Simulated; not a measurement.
# Zn2B3: a trial structure relaxed, part 3 of 3

Aim: relax Zn2B3 from this start, corundum type (R-3c, No. 167), and see where it ends.

DFT PBE, scalar-relativistic, plane waves, PAW. Earlier steps stand in the parts before.

## (4) Relaxing cell and atoms

Contents of input.yaml:

```yaml
crystal:
  lattice:
    - [3.0123181597, 1.7391627004, 3.4406539854]
    - [-3.0123181597, 1.7391627004, 3.4406539854]
    - [0.0, -3.4783254008, 3.4406539854]
  atoms:
    - { symbol: Zn, position: [0.875491835, 0.875491835, 0.875491835] }
    - { symbol: Zn, position: [0.624508165, 0.624508165, 0.624508165] }
    - { symbol: Zn, position: [0.124508165, 0.124508165, 0.124508165] }
    - { symbol: Zn, position: [0.375491835, 0.375491835, 0.375491835] }
    - { symbol: B, position: [0.0550144239, 0.4449855761, 0.75] }
    - { symbol: B, position: [0.75, 0.0550144239, 0.4449855761] }
    - { symbol: B, position: [0.4449855761, 0.75, 0.0550144239] }
    - { symbol: B, position: [0.9449855761, 0.5550144239, 0.25] }
    - { symbol: B, position: [0.25, 0.9449855761, 0.5550144239] }
    - { symbol: B, position: [0.5550144239, 0.25, 0.9449855761] }
basis:
  ecutwfc: 420
kpoints:
  mp_grid: { grid: [12, 12, 12] }
hamiltonian:
  xc: pbe
scf:
  occupations: { method: gaussian, width: 0.1 }
output:
  forces: true
  stress: true
  eigenvalues: true
relax:
  adjacent_minimum: "off"
  f_tol: 0.01
  max_steps: 80
  cell: { stress_tol: 0.05 }
```

Run with:

```console
> dft run input.yaml --threads 1 --pin off --max-ram 2560MiB --backend cpu --events-out ev --progress --plain --runs-dir out
```

Log:

```text
Warning: RAYON_NUM_THREADS=1 ignored (pool sized by the plan → 1); use --threads N
Engine: dft, x86_64-unknown-linux-gnu
Pseudopotentials: kind: paw
Pseudopotential: Zn, paw, valence charge 12, recommended cutoff 420 eV (normal), Zn.paw
Pseudopotential: B, paw, valence charge 3, recommended cutoff 420 eV (normal), B.paw
Functional definition: PBE
  parameter kappa = 0.804
  parameter beta = 0.06672455060314922
  exchange = pbe_x(kappa = kappa, mu = beta*pi^2/3)
  correlation = pbe_c(beta = beta)
Crystal: 10 atoms, lattice volume = 108.152 Å³
Basis set: ecut = 420 eV, 2093 PW (Γ), exchange–correlation on 72×72×72 points (8 copies of the dense FFT grid, shifted against one another)
Bands: 43, of which v1, the nominal top of the filled ones, is band 33 counted from 1 (32 counted from 0)
Symmetry: 12 space group operations
Space group: R-3c (ITA 167), of the structure as read, at distance tolerance 4.8e-5 Å
k-points: 189 of 1728
Non-local potential: Zn, projectors of the file, l = 0: 2, l = 1: 2, l = 2: 3, l = 3: 1
Non-local potential: B, projectors of the file, l = 0: 2, l = 1: 2, l = 2: 1
PAW form: soft (Blöchl's): semilocal exchange-correlation on the pseudo side does not see the compensation charge
PAW one-centre angular grid: Zn, 590 points (default); XC on 64 Gauss nodes
PAW one-centre angular grid: B, 110 points (default); XC on 64 Gauss nodes
Initial density: superposition of atomic densities (neutral atoms: chi_scale 0, normalization atom), corrected by the library's trained network
Initial wavefunctions: pseudopotential atomic-orbital guess
Functional: x = pbe(κ = 0.804, μ = 0.2195149727645171), c = pbe(β = 0.06672455060314922)
SCF iter   1: F=—  HF=-14197.466227 eV  |F-HF|=—  |Δ(HF+E_count)|=         —  Δρ=3.69e-3  dr2=1.24e-2  ethr=1.77e-3  ⟨swp⟩=7.1  Hψ=36779  notcnv=0  defer=32
preconditioner: auto → Kerker (q_TF=auto, 2.513 Å⁻¹)  [metal: Δε(μ)=0.005 eV  Ē_g=9.361 eV  σ=0.100 eV  W_gap=0.03  n_scr=26 (ndim 8)  ℏωp=29.0 eV  f_vac=0.000  D(μ)=3.50/eV (n_scr^D=20)]
SCF iter   2: F=—  HF=-14197.465454 eV  |F-HF|=—  |Δ(HF+E_count)|=   7.73e-4  Δρ=2.03e-3  dr2=4.06e-3  ethr=1.88e-5  ⟨swp⟩=1.7  Hψ=10576  notcnv=0  defer=43
SCF iter   3: F=—  HF=-14197.465699 eV  |F-HF|=—  |Δ(HF+E_count)|=   2.46e-4  Δρ=1.42e-3  dr2=1.26e-3  ethr=6.15e-6  ⟨swp⟩=2.0  Hψ=13496  notcnv=0  defer=43
SCF iter   4: F=—  HF=-14197.464973 eV  |F-HF|=—  |Δ(HF+E_count)|=   7.27e-4  Δρ=3.43e-4  dr2=9.03e-5  ethr=1.91e-6  ⟨swp⟩=2.0  Hψ=13466  notcnv=0  defer=43
SCF iter   5: F=—  HF=-14197.464987 eV  |F-HF|=—  |Δ(HF+E_count)|=   1.40e-5  Δρ=9.48e-5  dr2=9.06e-6  ethr=1.37e-7  ⟨swp⟩=1.6  Hψ=10799  notcnv=0  defer=43
SCF iter   6: F=—  HF=-14197.464986 eV  |F-HF|=—  |Δ(HF+E_count)|=   8.51e-7  Δρ=3.12e-5  dr2=6.05e-7  ethr=1.37e-8  ⟨swp⟩=2.6  Hψ=14329  notcnv=0  defer=43
SCF iter   7: F=-14197.464986 eV  HF=-14197.464986 eV  |F-HF|=2.54e-8  |Δ(HF+E_count)|=   3.25e-7  Δρ=8.59e-6  dr2=6.62e-8  ethr=1.52e-10  ⟨swp⟩=8.1  Hψ=35268  notcnv=0
SCF 1 converged in 7 iterations: F = -14197.464986 eV  dr2 = 6.62e-8
relax step   1: F+E_penalty+E_count = -14197.46498617 eV  Δ(F+E_penalty+E_count) = +0.000e0 eV  max|allowed force component| = 2.588e-2 eV/Å  Δτ_max = 0.0000 Å  P = -0.259 GPa  Ω = 108.152 Å³  (7 SCF iters, dr2 threshold 1.00e-7 eV, accepted)
Crystal: 10 atoms, lattice volume = 107.933 Å³
Initial density: handed on by an earlier stage of this run
Initial wavefunctions: those handed on with the density
iter 1 solved again at ethr=8.06e-8 eV; its pass at ethr=3.10e-3 eV (dr2=5.32e-5 eV) is discarded
SCF iter   1: F=—  HF=-14197.466278 eV  |F-HF|=—  |Δ(HF+E_count)|=         —  Δρ=2.55e-4  dr2=5.12e-5  ethr=8.06e-8  ⟨swp⟩=3.2  Hψ=40230  notcnv=0
preconditioner: auto → Kerker (q_TF=auto, 2.514 Å⁻¹)  [metal: Δε(μ)=0.007 eV  Ē_g=9.340 eV  σ=0.100 eV  W_gap=0.04  n_scr=26 (ndim 8)  ℏωp=29.0 eV  f_vac=0.000  D(μ)=3.52/eV (n_scr^D=20)]
SCF iter   2: F=—  HF=-14197.466292 eV  |F-HF|=—  |Δ(HF+E_count)|=   1.36e-5  Δρ=1.20e-4  dr2=7.98e-6  ethr=7.76e-8  ⟨swp⟩=2.4  Hψ=13968  notcnv=0
SCF iter   3: F=—  HF=-14197.466290 eV  |F-HF|=—  |Δ(HF+E_count)|=   1.54e-6  Δρ=7.52e-5  dr2=4.72e-6  ethr=1.21e-8  ⟨swp⟩=2.0  Hψ=12701  notcnv=0
SCF iter   4: F=-14197.466290 eV  HF=-14197.466290 eV  |F-HF|=2.57e-8  |Δ(HF+E_count)|=   1.86e-7  Δρ=2.46e-5  dr2=2.97e-7  ethr=1.52e-9  ⟨swp⟩=3.1  Hψ=32818  notcnv=0
SCF 2 converged in 4 iterations: F = -14197.466290 eV  dr2 = 2.97e-7
relax step   2: F+E_penalty+E_count = -14197.46629022 eV  Δ(F+E_penalty+E_count) = -1.304e-3 eV  max|allowed force component| = 1.261e-2 eV/Å  Δτ_max = 0.0019 Å  P = -0.108 GPa  Ω = 107.933 Å³  energy of the carried Pulay correction = +2.421e-4 eV  (4 SCF iters, dr2 threshold 1.00e-6 eV, accepted)
Crystal: 10 atoms, lattice volume = 107.851 Å³
Basis set: ecut = 420 eV, 2069 PW (Γ), exchange–correlation on 72×72×72 points (8 copies of the dense FFT grid, shifted against one another)
iter 1 solved again at ethr=2.14e-8 eV; its pass at ethr=3.10e-3 eV (dr2=1.41e-5 eV) is discarded
SCF iter   1: F=—  HF=-14197.466422 eV  |F-HF|=—  |Δ(HF+E_count)|=         —  Δρ=1.29e-4  dr2=1.45e-5  ethr=2.14e-8  ⟨swp⟩=2.1  Hψ=35780  notcnv=0
preconditioner: auto → Kerker (q_TF=auto, 2.514 Å⁻¹)  [metal: Δε(μ)=0.007 eV  Ē_g=9.346 eV  σ=0.100 eV  W_gap=0.04  n_scr=26 (ndim 8)  ℏωp=29.0 eV  f_vac=0.000  D(μ)=3.52/eV (n_scr^D=20)]
SCF iter   2: F=—  HF=-14197.466441 eV  |F-HF|=—  |Δ(HF+E_count)|=   1.89e-5  Δρ=5.24e-5  dr2=1.58e-6  ethr=2.14e-8  ⟨swp⟩=2.0  Hψ=12931  notcnv=0
SCF iter   3: F=—  HF=-14197.466440 eV  |F-HF|=—  |Δ(HF+E_count)|=   7.35e-7  Δρ=3.38e-5  dr2=1.15e-6  ethr=2.40e-9  ⟨swp⟩=2.0  Hψ=13220  notcnv=0
SCF iter   4: F=—  HF=-14197.466440 eV  |F-HF|=—  |Δ(HF+E_count)|=   1.43e-7  Δρ=1.10e-5  dr2=8.13e-8  ethr=1.74e-9  ⟨swp⟩=2.3  Hψ=13573  notcnv=0
SCF iter   5: F=-14197.466440 eV  HF=-14197.466440 eV  |F-HF|=1.64e-11  |Δ(HF+E_count)|=   3.53e-8  Δρ=2.28e-6  dr2=5.01e-9  ethr=9.73e-11  ⟨swp⟩=4.0  Hψ=27075  notcnv=0
SCF 3 converged in 5 iterations: F = -14197.466440 eV  dr2 = 5.01e-9
relax step   3: F+E_penalty+E_count = -14197.46644012 eV  Δ(F+E_penalty+E_count) = -1.499e-4 eV  max|allowed force component| = 4.803e-3 eV/Å  Δτ_max = 0.0005 Å  P = -0.031 GPa  Ω = 107.851 Å³  energy of the carried Pulay correction = +3.336e-4 eV  (5 SCF iters, dr2 threshold 6.42e-8 eV, accepted)
Initial wavefunctions: pseudopotential atomic-orbital guess (no wavefunctions were taken with the density)
iter 1 solved again at ethr=1.15e-7 eV; its pass at ethr=3.10e-3 eV (dr2=7.61e-5 eV) is discarded
SCF iter   1: F=—  HF=-14197.466140 eV  |F-HF|=—  |Δ(HF+E_count)|=         —  Δρ=8.42e-6  dr2=1.66e-8  ethr=1.15e-7  ⟨swp⟩=3.0  Hψ=56558  notcnv=0
eigensolver tolerance schedule: the retry pair's looser diagonalisation over-reported the residual by 4575.93 of it (diagonalisation noise at 0.21 of the residual, at the tolerance the schedule requests for it); recorded, not acted on — ethr = c·dr2/N_el stays at c = 1.0e-1
preconditioner: auto → Kerker (q_TF=auto, 2.514 Å⁻¹)  [metal: Δε(μ)=0.007 eV  Ē_g=9.348 eV  σ=0.100 eV  W_gap=0.04  n_scr=26 (ndim 8)  ℏωp=29.0 eV  f_vac=0.000  D(μ)=3.52/eV (n_scr^D=20)]
SCF iter   2: F=—  HF=-14197.466163 eV  |F-HF|=—  |Δ(HF+E_count)|=   2.23e-5  Δρ=8.55e-6  dr2=3.71e-8  ethr=2.52e-11  ⟨swp⟩=2.3  Hψ=14963  notcnv=0
SCF iter   3: F=—  HF=-14197.466163 eV  |F-HF|=—  |Δ(HF+E_count)|=   1.18e-8  Δρ=2.26e-6  dr2=1.63e-9  ethr=2.52e-11  ⟨swp⟩=2.0  Hψ=13977  notcnv=0
SCF iter   4: F=—  HF=-14197.466163 eV  |F-HF|=—  |Δ(HF+E_count)|=   1.20e-9  Δρ=4.27e-7  dr2=1.07e-10  ethr=2.47e-12  ⟨swp⟩=2.0  Hψ=14371  notcnv=0
SCF iter   5: F=-14197.466163 eV  HF=-14197.466163 eV  |F-HF|=2.73e-11  |Δ(HF+E_count)|=  3.20e-10  Δρ=2.69e-7  dr2=4.80e-11  ethr=1.00e-12  ⟨swp⟩=4.6  Hψ=28458  notcnv=0
SCF 4 converged in 5 iterations: F = -14197.466163 eV  dr2 = 4.80e-11
relax step   4: F+E_penalty+E_count = -14197.46616254 eV  Δ(F+E_penalty+E_count) = +2.776e-4 eV  max|allowed force component| = 4.771e-3 eV/Å  Δτ_max = 0.0000 Å  P = -0.033 GPa  Ω = 107.851 Å³  stress off target by 3.71e-2 GPa  SCF on the basis re-selected at this cell (its energy is not comparable with the rows above)  (5 SCF iters)
basis re-selected at this cell: Δ(F+E_penalty+E_count) = +2.776e-4 eV, ΔP = -0.002 GPa vs the last step (what re-selecting the basis moved, of the pressure what is left beyond the Pulay correction that the steps carried, after the strain that the cell walked since its last selection, with what the two solves' SCF thresholds leave and, on support functions, any second-order correction that the steps lacked; it is no measure of the basis error at this ecutwfc). This SCF's stress stands 3.71e-2 GPa from its target on what of the cell is left free (relax.cell.stress_tol is 5.00e-2 GPa) and its largest allowed force component is 4.77e-3 eV/Å (relax.f_tol is 1.00e-2 eV/Å): within both
SCF converged after 5 iterations
Free energy (F): -14197.466163 eV
Harris-Foulkes:  -14197.466163 eV  (|F-HF|=2.73e-11)
Internal energy: -14197.448566 eV  (E = F + TS)
E sigma→0 (E₀):  -14197.457364 eV
Entropy (-TS):   -0.017596 eV (-1.760 meV/atom)
Fermi energy:    9.982864 eV
--- Per-component energies (eV) ---
  E_band       = 217.479164
  E_kinetic    = 773.518920
  E_local      = -6930.566144  (includes V_loc(G=0)·N_el)
  E_nonlocal   = 2502.920785
  E_hartree    = 2924.629063
  E_xc         = -737.435591
  E_vxc        = -431.634352  (∫ρ·V_xc dr)
  E_paw        = -7748.964011  (= ΣΔE_a)
  E_vpaw       = -1546.016072  (= ΣTr[D̂ρ^β])
  E_aug_tail   = -0.001420  (compensation charges beyond the density's cutoff)
  E_ewald      = -4981.550168
  E_smearing   = -0.017596  (= −TS)
  E_closure    = 0.000000  (closes the sum)
  Σ components = -14197.466163   (vs F -14197.466163, Δ=0.00e0)
--- Forces (eV/Å), atoms counted from 1 ---
  atom   1  Zn    -0.00000000    -0.00000000    -0.00477093
  atom   2  Zn     0.00000000     0.00000000     0.00477093
  atom   3  Zn    -0.00000000     0.00000000     0.00477093
  atom   4  Zn    -0.00000000    -0.00000000    -0.00477093
  atom   5  B     -0.00154985    -0.00000000    -0.00000000
  atom   6  B      0.00077493    -0.00134221    -0.00000000
  atom   7  B      0.00077493     0.00134221    -0.00000000
  atom   8  B      0.00154985     0.00000000     0.00000000
  atom   9  B     -0.00077493     0.00134221     0.00000000
  atom  10  B     -0.00077493    -0.00134221     0.00000000
  max |Σ_I F_I| component: 3.47e-17 eV/Å
--- Stress (GPa, compression-positive) ---
       -0.030764      -0.000000      -0.000000
       -0.000000      -0.030764       0.000000
       -0.000000       0.000000      -0.037114
  P = ⅓ Tr σ = -0.0329 GPa (-0.329 kbar)
--- Band table (eV; the first three rows and the last of 189) ---
  k-point 0: bands = ["-2.6065", "1.2204", "1.2204", "1.2381", "1.2381", "1.6419", "1.7722", "1.7722", "1.7973", "1.7973", "1.9516", "2.0164", "2.2182", "2.2182", "2.2577", "2.2577", "2.3982", "2.3982", "2.5681", "2.5681", "2.6401", "3.5320", "4.2937", "4.2937", "4.3684", "4.6720", "4.6720", "6.5630", "6.5630", "7.5891", "8.3986", "8.8233", "8.8233", "8.8606", "8.9111", "11.2416", "11.2416", "11.3107", "11.3107", "15.1845", "15.1845", "15.9549", "15.9713"]
  k-point 1: bands = ["-2.5631", "1.1610", "1.2298", "1.2311", "1.2412", "1.6451", "1.7577", "1.7646", "1.7766", "1.8166", "1.9285", "2.0494", "2.2051", "2.2149", "2.2539", "2.2568", "2.3972", "2.3974", "2.5634", "2.5654", "2.6257", "3.3164", "4.0701", "4.2619", "4.3992", "4.7678", "5.2839", "6.4426", "6.5180", "7.3048", "8.1828", "8.9232", "9.0355", "9.1415", "9.2275", "10.6036", "10.6515", "11.8244", "11.8710", "14.9916", "15.0652", "15.8031", "15.9601"]
  k-point 2: bands = ["-2.4332", "0.9291", "1.2262", "1.2396", "1.2672", "1.6546", "1.7114", "1.7445", "1.7613", "1.8557", "1.8880", "2.1096", "2.1696", "2.1929", "2.2427", "2.2559", "2.3952", "2.3993", "2.5470", "2.5569", "2.5938", "2.9386", "4.0226", "4.2245", "4.6003", "4.9971", "5.8143", "6.3097", "6.4974", "6.9465", "7.8860", "9.1545", "9.3151", "9.5553", "9.7593", "10.0567", "10.2506", "12.2335", "12.3815", "14.5552", "14.7225", "15.4464", "15.7537"]
  k-point 188: bands = ["0.0023", "0.0023", "1.1877", "1.1877", "1.1877", "1.1877", "1.6811", "1.6811", "1.8775", "1.8775", "1.8775", "1.8775", "2.1459", "2.1459", "2.1459", "2.1459", "2.4698", "2.4698", "2.4698", "2.4698", "2.6999", "2.6999", "3.3187", "3.3187", "3.6319", "3.6319", "3.6319", "3.6319", "9.8094", "9.8094", "9.8094", "9.8094", "11.0183", "11.0183", "12.2808", "12.2808", "12.2808", "12.2808", "13.5047", "13.5047", "14.2467", "14.2467", "14.2467"]
--- Relaxed structure (3 steps of the walk, 3 accepted, 1 SCFs on fresh bases) ---
  F+E_penalty+E_count = -14197.46616254 eV   max|allowed force component| = 4.771e-3 eV/Å   (the final SCF, on the basis selected at the relaxed cell)
  cell:  # Å, volume = 107.8508 Å³
    - [3.013866138585066, 1.7400564264135858, 3.427557303610807]
    - [-3.013866138585066, 1.7400564264135858, 3.427557303610807]
    - [-1.4522968581773657e-18, -3.4801128528271716, 3.427557303610807]
  atoms:
    - { symbol: Zn, position: [0.8753519182026621, 0.8753519182026621, 0.8753519182026621] }
    - { symbol: Zn, position: [0.624648081797338, 0.624648081797338, 0.624648081797338] }
    - { symbol: Zn, position: [0.12464808179733801, 0.12464808179733801, 0.12464808179733801] }
    - { symbol: Zn, position: [0.37535191820266195, 0.37535191820266195, 0.37535191820266195] }
    - { symbol: B, position: [0.05537561650601769, 0.44462438349398237, 0.75] }
    - { symbol: B, position: [0.75, 0.05537561650601769, 0.44462438349398237] }
    - { symbol: B, position: [0.44462438349398226, 0.7499999999999999, 0.05537561650601758] }
    - { symbol: B, position: [0.9446243834939823, 0.5553756165060175, 0.24999999999999994] }
    - { symbol: B, position: [0.2499999999999999, 0.9446243834939823, 0.5553756165060175] }
    - { symbol: B, position: [0.5553756165060177, 0.25000000000000006, 0.9446243834939824] }
```

Wall time 4.5 min (1 thread of Intel Xeon Platinum 8259CL at 2.50GHz (Skylake/Cascade Lake), shared host); peak memory 0.91 GiB.

Relaxation path:

```
step  energy from step 1 (eV/cell)  largest force component (eV/Å)  pressure (GPa)  volume (Å³)
   1                        0.0000                          0.0259           -0.26       108.15
   2                       -0.0013                          0.0126           -0.11       107.93
   3                       -0.0015                          0.0048           -0.03       107.85
   4                       -0.0012                          0.0048           -0.03       107.85
```

Step 1 is the start. Step 4 repeats the geometry before it on a plane-wave basis chosen anew for that cell, so its energy need not be comparable with the rows above.

Lengths and angles in the start's conventional setting:

|  | before | after | change |
| --- | --- | --- | --- |
| a (Å) | 6.025 | 6.028 | +0.1 % |
| b (Å) | 6.025 | 6.028 | +0.1 % |
| c (Å) | 10.322 | 10.283 | -0.4 % |
| volume (Å³/atom) | 10.82 | 10.79 | -0.3 % |
| shortest distance (Å) | 2.141 | 2.141 | 0.0 % |
| space group (0.01 Å) | R-3c | R-3c | same |

The run keeps the 12 symmetry operations of the start, so it could not have lowered the symmetry.

## (5) Results

The summary covers parts 1 to 3. Changes of volume or cell count from the first structure of part 1.

Formation energies count from the elements, computed with the same settings in runs not shown here.

```
                          quantity                                                                        value
               cell (conventional)  a = 6.028 Å, b = 6.028 Å, c = 10.283 Å, α = 90.00°, β = 90.00°, γ = 120.00°
                       space group                                                               R-3c (No. 167)
                            volume                                                                10.79 Å³/atom
                   gap on the mesh                                                                 none (metal)
formation energy from the elements                                                               +1.415 eV/atom
```

In words: The space group stayed R-3c, and from the first guess the volume went from 9.69 to 10.79 Å³/atom. The formation energy of +1.41 eV/atom is positive, so the elements lie lower than this structure; another structure of the compound can lie lower.
